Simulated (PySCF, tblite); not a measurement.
**C₂H₁₁ClGe₃O₃Si, a small molecule taken as a stand-in for a surface group (germania 3-ring): infrared bands, NMR shifts and electronic excitations**

Aim: the infrared bands, NMR shifts and electronic excitations of `C[Si](C)(Cl)[GeH]1[O][GeH2][O][GeH2][O]1`.

Programs: tblite 0.8.0 and PySCF 2.14.0. All values are calculated, for the isolated system unless a continuum is named. Atoms count from 0, parts from 1.

## (1) Starting point

21 atoms, charge 0, multiplicity 1; geometry: distance geometry start.

## (2) Relaxing the cluster with GFN2-xTB

Job settings and geometry (Å):

```
{"job": {"kind": "relax", "xc": "GFN2-xTB", "basis": "xTB"}, "charge": 0, "multiplicity": 1}
O      1.347453    -0.963126     1.139326
Ge     3.091606    -0.711109     1.110998
O      3.436209     0.731126     0.077813
Ge     2.386924     0.539710    -1.372463
O      0.791507     1.161952    -0.882815
Ge     0.395372     0.463627     0.724939
Si    -1.865550    -0.095714     0.541681
C     -2.130308    -1.450608    -0.724456
C     -2.743007     1.480784    -0.001715
Cl    -2.588097    -0.717533     2.384715
H      3.727736    -1.903598     0.340730
H      3.740052    -0.530704     2.498487
H      2.923215     1.311005    -2.591042
H      2.201268    -0.967868    -1.667431
H      0.451575     1.594304     1.792645
H     -3.076531    -2.003530    -0.544308
H     -2.160770    -1.066141    -1.777695
H     -1.325307    -2.218611    -0.689801
H     -3.821744     1.297143    -0.076287
H     -2.236866     1.806905    -0.961816
H     -2.494932     2.235942     0.775293
```

With the program's defaults for keys left out, this is: GFN2-xTB geometry optimisation, gas phase.

Started as:

```bash
OMP_NUM_THREADS=1 python cluster_run.py task.json out
```

One launch serves the whole session: the jobs run in the order shown.

Log:

```text
step      E/eV     max force
  0    -933.69349    2.091
  1    -933.92451    1.248
  2    -934.11671    0.878
  3    -934.17981    0.608
  4    -934.24416    0.410
  5    -934.27627    0.524
  6    -934.34379    0.581
  7    -934.39358    0.538
  8    -934.44381    0.586
  9    -934.47970    0.442
 10    -934.50468    0.414
 11    -934.52355    0.276
 12    -934.53975    0.345
 13    -934.55622    0.321
 14    -934.57870    0.476
 15    -934.60834    0.482
 16    -934.63970    0.460
 17    -934.66657    0.464
 18    -934.69032    0.400
 19    -934.71080    0.434
 20    -934.72958    0.330
 21    -934.74725    0.375
 22    -934.76270    0.397
 23    -934.77572    0.253
 24    -934.78648    0.212
 25    -934.79658    0.248
 26    -934.80567    0.256
 27    -934.81313    0.249
 28    -934.81883    0.199
 29    -934.82322    0.216
 30    -934.82819    0.186
 31    -934.83578    0.194
 32    -934.84364    0.260
 33    -934.85111    0.268
 34    -934.85663    0.214
 35    -934.86044    0.147
 36    -934.86464    0.185
 37    -934.86957    0.186
 38    -934.87379    0.158
 39    -934.87635    0.103
 40    -934.87783    0.093
 41    -934.87894    0.105
 42    -934.88029    0.088
 43    -934.88262    0.098
 44    -934.88411    0.097
 45    -934.88607    0.089
 46    -934.88765    0.091
 47    -934.88933    0.094
 48    -934.89099    0.094
 49    -934.89280    0.097
 50    -934.89454    0.090
 51    -934.89605    0.068
 52    -934.89729    0.076
 53    -934.89848    0.092
 54    -934.89983    0.113
 55    -934.90126    0.114
 56    -934.90260    0.082
 57    -934.90391    0.089
 58    -934.90543    0.118
 59    -934.90744    0.127
 60    -934.91060    0.120
 61    -934.91270    0.086
 62    -934.91439    0.073
 63    -934.91576    0.072
 64    -934.91717    0.105
 65    -934.91867    0.158
 66    -934.91993    0.109
 67    -934.92187    0.101
 68    -934.92381    0.096
 69    -934.92540    0.090
 70    -934.92675    0.082
 71    -934.92892    0.102
 72    -934.93120    0.100
 73    -934.93351    0.090
 74    -934.93487    0.075
 75    -934.93586    0.066
 76    -934.93705    0.080
 77    -934.93882    0.105
 78    -934.94127    0.135
 79    -934.94394    0.128
 80    -934.94615    0.108
 81    -934.94781    0.096
 82    -934.94908    0.101
 83    -934.95046    0.109
 84    -934.95198    0.091
 85    -934.95406    0.094
 86    -934.95495    0.093
 87    -934.95675    0.089
 88    -934.95822    0.088
 89    -934.95988    0.088
 90    -934.96121    0.080
 91    -934.96225    0.066
 92    -934.96308    0.062
 93    -934.96383    0.070
 94    -934.96450    0.076
 95    -934.96521    0.085
 96    -934.96611    0.078
 97    -934.96730    0.095
 98    -934.96862    0.109
 99    -934.96996    0.126
100    -934.97130    0.106
101    -934.97265    0.078
102    -934.97411    0.104
103    -934.97562    0.133
104    -934.97750    0.149
105    -934.97964    0.131
106    -934.98236    0.117
107    -934.98440    0.147
108    -934.98714    0.153
109    -934.98921    0.176
110    -934.99118    0.095
111    -934.99271    0.074
112    -934.99419    0.086
113    -934.99512    0.089
114    -934.99673    0.104
115    -934.99805    0.099
116    -934.99911    0.059
117    -934.99979    0.051
118    -935.00034    0.054
119    -935.00086    0.051
120    -935.00131    0.052
121    -935.00176    0.057
122    -935.00225    0.055
123    -935.00280    0.064
124    -935.00346    0.070
125    -935.00411    0.068
126    -935.00472    0.077
127    -935.00539    0.080
128    -935.00634    0.090
129    -935.00756    0.113
130    -935.00876    0.105
131    -935.00962    0.070
132    -935.01023    0.058
133    -935.01083    0.062
134    -935.01149    0.074
135    -935.01209    0.059
136    -935.01251    0.040
137    -935.01280    0.039
138    -935.01303    0.042
139    -935.01324    0.033
140    -935.01343    0.025
141    -935.01359    0.026
142    -935.01374    0.031
143    -935.01393    0.039
144    -935.01416    0.041
145    -935.01439    0.039
146    -935.01460    0.038
147    -935.01478    0.036
148    -935.01495    0.033
149    -935.01510    0.034
150    -935.01522    0.025
151    -935.01533    0.024
152    -935.01543    0.027
153    -935.01555    0.031
154    -935.01570    0.033
155    -935.01588    0.033
156    -935.01608    0.031
157    -935.01628    0.032
158    -935.01647    0.033
159    -935.01667    0.037
160    -935.01688    0.037
161    -935.01709    0.029
162    -935.01731    0.034
163    -935.01755    0.036
164    -935.01778    0.038
165    -935.01800    0.038
166    -935.01819    0.026
167    -935.01836    0.035
168    -935.01853    0.035
169    -935.01872    0.036
170    -935.01892    0.038
171    -935.01916    0.048
172    -935.01941    0.052
173    -935.01962    0.037
174    -935.01975    0.019
175    -935.01982    0.015
176    -935.01986    0.017
177    -935.01990    0.017
178    -935.01993    0.013
179    -935.01996    0.012
180    -935.01999    0.015
181    -935.02002    0.019
182    -935.02007    0.020
183    -935.02013    0.021
184    -935.02020    0.024
185    -935.02027    0.024
186    -935.02033    0.022
187    -935.02040    0.019
188    -935.02047    0.022
189    -935.02054    0.019
190    -935.02061    0.016
191    -935.02067    0.017
192    -935.02072    0.018
193    -935.02078    0.022
194    -935.02084    0.021
195    -935.02090    0.018
196    -935.02096    0.018
197    -935.02101    0.015
198    -935.02106    0.019
199    -935.02112    0.020
200    -935.02120    0.022
201    -935.02120    0.022
202    -935.02306    0.029
203    -935.02454    0.071
204    -935.02562    0.056
205    -935.02708    0.103
206    -935.02810    0.109
207    -935.02937    0.070
208    -935.02859    0.241
209    -935.02988    0.091
210    -935.02784    0.251
211    -935.03116    0.091
212    -935.03148    0.115
213    -935.03180    0.070
214    -935.03222    0.097
215    -935.03252    0.088
216    -935.03318    0.073
217    -935.03403    0.029
218    -935.03442    0.067
219    -935.03503    0.056
220    -935.03512    0.075
221    -935.03560    0.029
222    -935.03531    0.059
223    -935.03573    0.014
224    -935.03567    0.055
225    -935.03582    0.024
226    -935.03581    0.018
227    -935.03587    0.010
228    -935.03592    0.018
229    -935.03600    0.021
230    -935.03606    0.019
231    -935.03610    0.016
232    -935.03613    0.011
233    -935.03615    0.006
```

Step by step:

| step | energy from step 0 (eV) | largest force (eV/Å) |
| --- | --- | --- |
| 0 | 0.0000 | 2.0912 |
| 9 | -0.7862 | 0.4424 |
| 18 | -0.9968 | 0.4007 |
| 27 | -1.1196 | 0.2491 |
| 36 | -1.1712 | 0.1851 |
| 45 | -1.1926 | 0.0887 |
| 54 | -1.2063 | 0.1129 |
| 63 | -1.2223 | 0.0722 |
| 72 | -1.2377 | 0.1003 |
| 81 | -1.2543 | 0.0955 |
| 90 | -1.2677 | 0.0793 |
| 99 | -1.2765 | 0.1261 |
| 108 | -1.2936 | 0.1534 |
| 117 | -1.3063 | 0.0502 |
| 126 | -1.3112 | 0.0774 |
| 135 | -1.3186 | 0.0589 |
| 144 | -1.3207 | 0.0403 |
| 153 | -1.3221 | 0.0311 |
| 162 | -1.3238 | 0.0339 |
| 171 | -1.3257 | 0.0481 |
| 180 | -1.3265 | 0.0149 |
| 189 | -1.3270 | 0.0198 |
| 198 | -1.3276 | 0.0187 |
| 207 | -1.3359 | 0.0694 |
| 216 | -1.3397 | 0.0732 |
| 225 | -1.3423 | 0.0239 |
| 233 | -1.3427 | 0.0063 |

Distances of close pairs at the start and the end, largest changes first:

| bond | before (Å) | after (Å) | change (Å) |
| --- | --- | --- | --- |
| Ge1–O2 | 1.807 | 1.749 | -0.059 |
| Ge3–O4 | 1.781 | 1.724 | -0.057 |
| O2–Ge3 | 1.800 | 1.746 | -0.054 |
| Ge5–Si6 | 2.336 | 2.387 | +0.051 |
| Si6–Cl9 | 2.075 | 2.024 | -0.051 |
| Ge1–H10 | 1.556 | 1.507 | -0.049 |
| C8–H19 | 1.133 | 1.088 | -0.045 |
| Ge1–H11 | 1.542 | 1.502 | -0.040 |

## (3) Harmonic vibrations: GFN2-xTB

Job settings and geometry (Å):

```
{"job": {"kind": "ir", "xc": "GFN2-xTB", "basis": "xTB"}, "charge": 0, "multiplicity": 1}
O      1.676302    -0.247381     1.526334
Ge     2.568296    -1.059842     0.290458
O      2.244321    -0.280203    -1.240811
Ge     1.598187     1.309763    -1.563152
O      0.863652     1.918835    -0.127236
Ge     0.417600     1.019432     1.363958
Si    -1.622108    -0.102756     0.836204
C     -1.198652    -1.866371     0.233338
C     -2.546185     0.896181    -0.502636
Cl    -2.716357    -0.181863     2.537538
H      2.043853    -2.463828     0.132886
H      4.029474    -0.923457     0.612336
H      2.719551     2.235136    -1.935854
H      0.537478     1.087048    -2.614894
H      0.867846     2.011188     2.445114
H     -2.080130    -2.436245    -0.048619
H     -0.537009    -1.818528    -0.630978
H     -0.678499    -2.419143     1.014530
H     -3.449082     0.392482    -0.836385
H     -1.906559     1.054935    -1.368329
H     -2.831980     1.874617    -0.123802
```

Level: GFN2-xTB harmonic vibrations, gas phase.

Log:

```text
mode    cm-1     km/mol
  1      12.1      0.83
  2      39.5      0.07
  3      52.2      0.12
  4      83.3      5.40
  5      93.4      4.11
  6      98.8      1.01
  7     108.4      3.82
  8     129.8      0.88
  9     136.3      5.50
 10     140.5      0.77
 11     161.8      5.03
 12     171.6      0.59
 13     180.9     15.49
 14     184.8      3.59
 15     187.7     39.37
 16     254.6     13.89
 17     310.0     34.01
 18     372.6     35.91
 19     390.8     10.19
 20     433.8     21.13
 21     470.6    137.42
 22     475.2      8.17
 23     523.4     16.72
 24     541.9    101.76
 25     570.3     10.31
 26     579.6    194.04
 27     582.2    623.19
 28     613.2    472.61
 29     653.4    362.39
 30     676.6      9.50
 31     691.1    432.70
 32     718.2     27.70
 33     721.1      9.39
 34     734.9     34.53
 35     785.8      1.76
 36     796.7     64.97
 37     803.1     91.33
 38     803.7     66.75
 39     830.8    214.72
 40     835.6    147.67
 41    1350.0     29.03
 42    1356.4     21.36
 43    1446.3      4.15
 44    1449.9      1.02
 45    1452.4      5.79
 46    1456.7      0.90
 47    1722.8    650.19
 48    1883.5    271.84
 49    1903.6    192.32
 50    1945.6    145.67
 51    1956.8    936.92
 52    3001.6     10.53
 53    3008.2     11.08
 54    3017.7     15.29
 55    3028.1      8.61
 56    3032.7      6.80
 57    3038.3     17.70
```

The strongest bands and the atoms that carry them:

| cm⁻¹ | km/mol | atoms |
| --- | --- | --- |
| 582 | 623.2 | H14 37 %, H11 11 %, H13 10 %, O0 10 % |
| 613 | 472.6 | H14 59 %, O2 19 % |
| 653 | 362.4 | O4 23 %, O0 20 %, H14 19 %, O2 19 % |
| 691 | 432.7 | H14 30 %, O4 20 %, O0 18 % |
| 1723 | 650.2 | H14 98 % |
| 1957 | 936.9 | H12 73 %, H11 16 % |

## (4) NMR shieldings: PBE0/pcSseg-1

Settings changed since step 3:

```diff
@@ -1,2 +1,2 @@
-{"job": {"kind": "ir", "xc": "GFN2-xTB", "basis": "xTB"}, "charge": 0, "multiplicity": 1}
+{"job": {"kind": "nmr", "xc": "PBE0", "basis": "pcSseg-1"}, "charge": 0, "multiplicity": 1}
 O      1.676302    -0.247381     1.526334
```

With the program's defaults for keys left out, this is: GIAO PBE0/pcSseg-1 NMR shielding, non-relativistic, gas phase.

Log:

```text
coarse grid: 88072 points
cycle   1  E = -7286.8124651787  dE = -6.901e-01  |g| = 2.057e+00  |ddm| = 4.716e+00
cycle   2  E = -7285.8926187201  dE =  9.198e-01  |g| = 2.970e+00  |ddm| = 3.147e+00
cycle   3  E = -7287.2688751938  dE = -1.376e+00  |g| = 4.547e-01  |ddm| = 2.417e+00
cycle   4  E = -7287.3039534673  dE = -3.508e-02  |g| = 1.269e-01  |ddm| = 4.125e-01
cycle   5  E = -7287.3056137341  dE = -1.660e-03  |g| = 4.312e-02  |ddm| = 1.043e-01
cycle   6  E = -7287.3059402554  dE = -3.265e-04  |g| = 1.130e-02  |ddm| = 3.592e-02
cycle   7  E = -7287.3059606596  dE = -2.040e-05  |g| = 2.650e-03  |ddm| = 9.397e-03
cycle   8  E = -7287.3059622904  dE = -1.631e-06  |g| = 5.866e-04  |ddm| = 3.192e-03
final grid: 177920 points
cycle   9  E = -7287.3060248269  dE = -1.325e-07  |g| = 6.958e-04  |ddm| = 2.356e-03
cycle  10  E = -7287.3060247745  dE =  5.236e-08  |g| = 9.080e-04  |ddm| = 1.004e-03
cycle  11  E = -7287.3060248837  dE = -1.091e-07  |g| = 1.314e-04  |ddm| = 6.136e-04
cycle  12  E = -7287.3060248865  dE = -2.810e-09  |g| = 1.715e-05  |ddm| = 9.354e-05
cycle  13  E = -7287.3060248865  dE = -3.638e-11  |g| = 1.038e-05  |ddm| = 2.102e-05
converged SCF energy = -7287.3060248865

GIAO shielding tensors (ppm)
atom      isotropic    diamagn.    paramagn.     s11        s22        s33       span
  0 O      259.365     413.641    -154.277    181.557    230.879    365.658    184.102
  1 Ge    1331.750    2757.175   -1425.424   1273.156   1349.629   1372.467     99.312
  2 O      271.244     411.555    -140.311    216.465    220.976    376.290    159.825
  3 Ge    1333.712    2757.956   -1424.245   1279.960   1343.667   1377.508     97.548
  4 O      254.921     413.079    -158.159    177.276    226.231    361.255    183.979
  5 Ge    1322.575    2760.875   -1438.300   1254.928   1306.244   1406.552    151.625
  6 Si     325.846     879.808    -553.962    280.342    339.372    357.824     77.481
  7 C      180.018     257.890     -77.872    169.385    181.766    188.903     19.517
  8 C      180.335     255.463     -75.129    168.418    182.178    190.408     21.990
  9 Cl     960.242    1147.630    -187.388    924.650    972.568    983.509     58.859
 10 H       26.078      30.406      -4.328     19.142     22.044     37.048     17.907
 11 H       26.021      28.116      -2.095     19.351     19.789     38.923     19.573
 12 H       26.088      28.473      -2.384     19.304     19.904     39.056     19.752
 13 H       26.085      31.029      -4.945     19.451     21.672     37.131     17.680
 14 H       25.090      28.858      -3.768     18.765     19.164     37.340     18.575
 15 H       30.774      30.159       0.616     26.302     27.791     38.230     11.928
 16 H       30.893      36.403      -5.510     26.093     29.844     36.742     10.649
 17 H       30.653      32.728      -2.075     26.705     29.181     36.072      9.367
 18 H       30.912      29.283       1.629     26.622     27.908     38.206     11.584
 19 H       30.952      34.429      -3.478     25.401     30.397     37.057     11.656
 20 H       30.967      30.076       0.891     27.406     27.988     37.507     10.101
```

Wall time 5.5 min (1 thread of Intel Xeon at 2.50GHz, shared host); peak memory 1.8 GiB.

The references, computed at this level on geometries of the same kind, shield at (ppm): ¹H TMS 31.72, ¹³C TMS 186.9, ²⁹Si TMS 349.2, ¹⁷O H2O 336.1, ⁷³Ge GeMe4 1331, ³⁵Cl HCl 950. Their shielding less the atom's gives the shift. The references are single molecules in the gas phase, so shifts against H2O, NH3, PH3, H3PO4 or CFCl3 are not on the usual liquid scales and can be off by tens of ppm.

| atoms | environment | σ (ppm) | δ (ppm) |
| --- | --- | --- | --- |
| C7 | carbon bonded to Si, 3 H | 180.0 | 6.9 |
| C8 | carbon bonded to Si, 3 H | 180.3 | 6.6 |
| H14 | hydrogen on a germanium bonded to 2 O, Si | 25.09 | 6.63 |
| H11 | hydrogen on a germanium bonded to 2 O | 26.02 | 5.70 |
| H10 | hydrogen on a germanium bonded to 2 O | 26.08 | 5.64 |
| H13 | hydrogen on a germanium bonded to 2 O | 26.08 | 5.63 |
| H12 | hydrogen on a germanium bonded to 2 O | 26.09 | 5.63 |
| H17 | hydrogen on a carbon bonded to Si | 30.65 | 1.06 |
| H15 | hydrogen on a carbon bonded to Si | 30.77 | 0.94 |
| H16 | hydrogen on a carbon bonded to Si | 30.89 | 0.82 |
| H18 | hydrogen on a carbon bonded to Si | 30.91 | 0.80 |
| H19 | hydrogen on a carbon bonded to Si | 30.95 | 0.77 |
| H20 | hydrogen on a carbon bonded to Si | 30.97 | 0.75 |
| O4 | oxygen bonded to 2 Ge | 254.9 | 81.2 |
| O0 | oxygen bonded to 2 Ge | 259.4 | 76.7 |
| O2 | oxygen bonded to 2 Ge | 271.2 | 64.8 |
| Ge5 | germanium bonded to 2 O, Si, H | 1323 | 8 |
| Ge1 | germanium bonded to 2 O, 2 H | 1332 | -1 |
| Ge3 | germanium bonded to 2 O, 2 H | 1334 | -3 |
| Si6 | silicon bonded to 2 C, Cl, Ge | 325.8 | 23.3 |
| Cl9 | chlorine bonded to Si | 960 | -10 |

The run also stored atomic charges by several schemes (e):

| atoms | Mulliken | IAO | Hirshfeld | ESP fit |
| --- | --- | --- | --- | --- |
| O0 | -0.92 | -0.84 | -0.36 | -0.50 |
| Ge1 | 0.98 | 1.07 | 0.46 | 0.73 |
| O2 | -0.93 | -0.85 | -0.36 | -0.56 |
| Ge3 | 0.98 | 1.07 | 0.46 | 0.69 |
| O4 | -0.92 | -0.84 | -0.36 | -0.48 |
| Ge5 | 0.77 | 0.88 | 0.40 | 0.35 |
| Si6 | 0.78 | 0.82 | 0.33 | 0.57 |
| C7 | -0.63 | -0.71 | -0.21 | -0.58 |
| C8 | -0.61 | -0.71 | -0.21 | -0.69 |
| Cl9 | -0.31 | -0.31 | -0.13 | -0.21 |

Mayer bond orders: O0–Ge1 0.83, Ge1–O2 0.79, O2–Ge3 0.80, Ge3–O4 0.84, O4–Ge5 0.73, Ge5–Si6 0.86, Si6–C7 0.99, Si6–C8 0.98, Si6–Cl9 0.99, Ge5–O0 0.75.

Ring of atoms O0, Ge1, O2, Ge3, O4, Ge5: NICS(0) -1.8, NICS(1) -0.1, NICS(1)zz 5.0 ppm (means of both faces).

## (5) TDDFT and polarisability: wB97X-D/def2-SVP

Settings changed since step 4:

```diff
@@ -1,2 +1,2 @@
-{"job": {"kind": "nmr", "xc": "PBE0", "basis": "pcSseg-1"}, "charge": 0, "multiplicity": 1}
+{"job": {"kind": "uv", "xc": "wB97X-D", "basis": "def2-SVP", "nstates": 6, "ntriplets": 2, "ip": false}, "charge": 0, "multiplicity": 1}
 O      1.676302    -0.247381     1.526334
```

Method: TDDFT wB97X-D/def2-SVP, vertical, gas phase, core orbitals frozen in the response.

Log:

```text
coarse grid: 88072 points
cycle   1  E = -7287.8504735011  dE = -5.312e-01  |g| = 1.462e+00  |ddm| = 4.791e+00
cycle   2  E = -7287.6184910849  dE =  2.320e-01  |g| = 1.885e+00  |ddm| = 2.698e+00
cycle   3  E = -7288.2450316137  dE = -6.265e-01  |g| = 9.872e-02  |ddm| = 1.568e+00
cycle   4  E = -7288.2468415881  dE = -1.810e-03  |g| = 5.635e-02  |ddm| = 1.637e-01
cycle   5  E = -7288.2473933441  dE = -5.518e-04  |g| = 1.418e-02  |ddm| = 5.556e-02
cycle   6  E = -7288.2474315769  dE = -3.823e-05  |g| = 5.385e-03  |ddm| = 1.645e-02
cycle   7  E = -7288.2474382393  dE = -6.662e-06  |g| = 1.189e-03  |ddm| = 6.502e-03
final grid: 177920 points
cycle   8  E = -7288.2462164529  dE = -3.037e-06  |g| = 1.643e-03  |ddm| = 5.779e-03
cycle   9  E = -7288.2462164710  dE = -1.813e-08  |g| = 1.773e-03  |ddm| = 2.544e-03
cycle  10  E = -7288.2462169477  dE = -4.766e-07  |g| = 2.797e-04  |ddm| = 1.309e-03
cycle  11  E = -7288.2462169654  dE = -1.776e-08  |g| = 9.729e-05  |ddm| = 3.162e-04
cycle  12  E = -7288.2462169693  dE = -3.896e-09  |g| = 2.578e-05  |ddm| = 2.120e-04
cycle  13  E = -7288.2462169696  dE = -3.292e-10  |g| = 5.374e-06  |ddm| = 6.611e-05
converged SCF energy = -7288.2462169696

Static polarisability (au): isotropic 128.751, principal 119.842 123.656 142.755

Singlet excitations
state   eV       nm        f      main configurations
  1   6.1931    200.2   0.05445   H->L 0.92
  2   6.3771    194.4   0.03059   H->L+1 0.92
  3   7.3098    169.6   0.01249   H-2->L 0.87
  4   7.4030    167.5   0.10400   H->L+2 0.43, H-2->L+1 0.31, H-1->L+2 0.08
  5   7.5284    164.7   0.00369   H-2->L+1 0.36, H->L+3 0.17, H->L+2 0.11
  6   7.6367    162.4   0.00892   H-3->L 0.87

Triplet excitations (Tamm-Dancoff, eV): 5.4556 5.7852
```

Run time: 4.5 min. Hardware: 1 thread of Intel Xeon at 2.50GHz, shared host; peak memory 1.4 GiB.

Frontier orbitals and where they lie:

| orbital | eV | atoms |
| --- | --- | --- |
| HOMO−3 | -10.60 | Cl9 36 %, C7 15 %, C8 14 % |
| HOMO−2 | -10.23 | O4 29 %, O0 28 %, H13 8 % |
| HOMO−1 | -10.14 | O2 43 %, Ge1 9 %, H11 8 % |
| HOMO | -9.13 | Ge5 17 %, Si6 16 %, O0 15 % |
| LUMO | 1.45 | Ge5 44 %, Si6 28 %, H14 8 % |
| LUMO+1 | 1.69 | Ge5 48 %, Si6 17 %, Ge1 7 % |
| LUMO+2 | 2.43 | Ge1 27 %, Ge3 26 %, Ge5 13 % |

With each of the 6 states as a Gaussian band of 0.4 eV half-width at 1/e, the curve within the window shown has maxima at 198 nm (ε 3,300), 167 nm (ε 5,100) L/(mol cm). Beyond the last state computed it falls off for lack of states. The curve at chosen wavelengths:

nm, ε (L/mol/cm) and a bar:
```
      156       1012 #####
      159       2208 ############
      161       3197 ##################
      164       4525 ###########################
      166       5011 ##############################
      169       4886 #############################
      172       3925 #######################
      174       3093 ##################
      177       1976 ###########
      179       1473 ########
      182       1170 ######
      185       1353 #######
      187       1668 #########
      190       2275 #############
      192       2676 ###############
      195       3125 ##################
      198       3283 ###################
      200       3206 ###################
      203       2861 ################
      205       2523 ##############
      208       1951 ###########
      211       1396 #######
      213       1074 #####
      216        685 ###
      218        490 #
      221        283
```

Ground-state properties from the same run:

| property | computed |
| --- | --- |
| dipole moment (D) | 1.62 |
| polarisability (Å³) | 19.08 |
| HOMO–LUMO gap (eV) | 10.58 |
| −ε(HOMO) (eV) | 9.13 |

(Continued in part 2 of 2.)
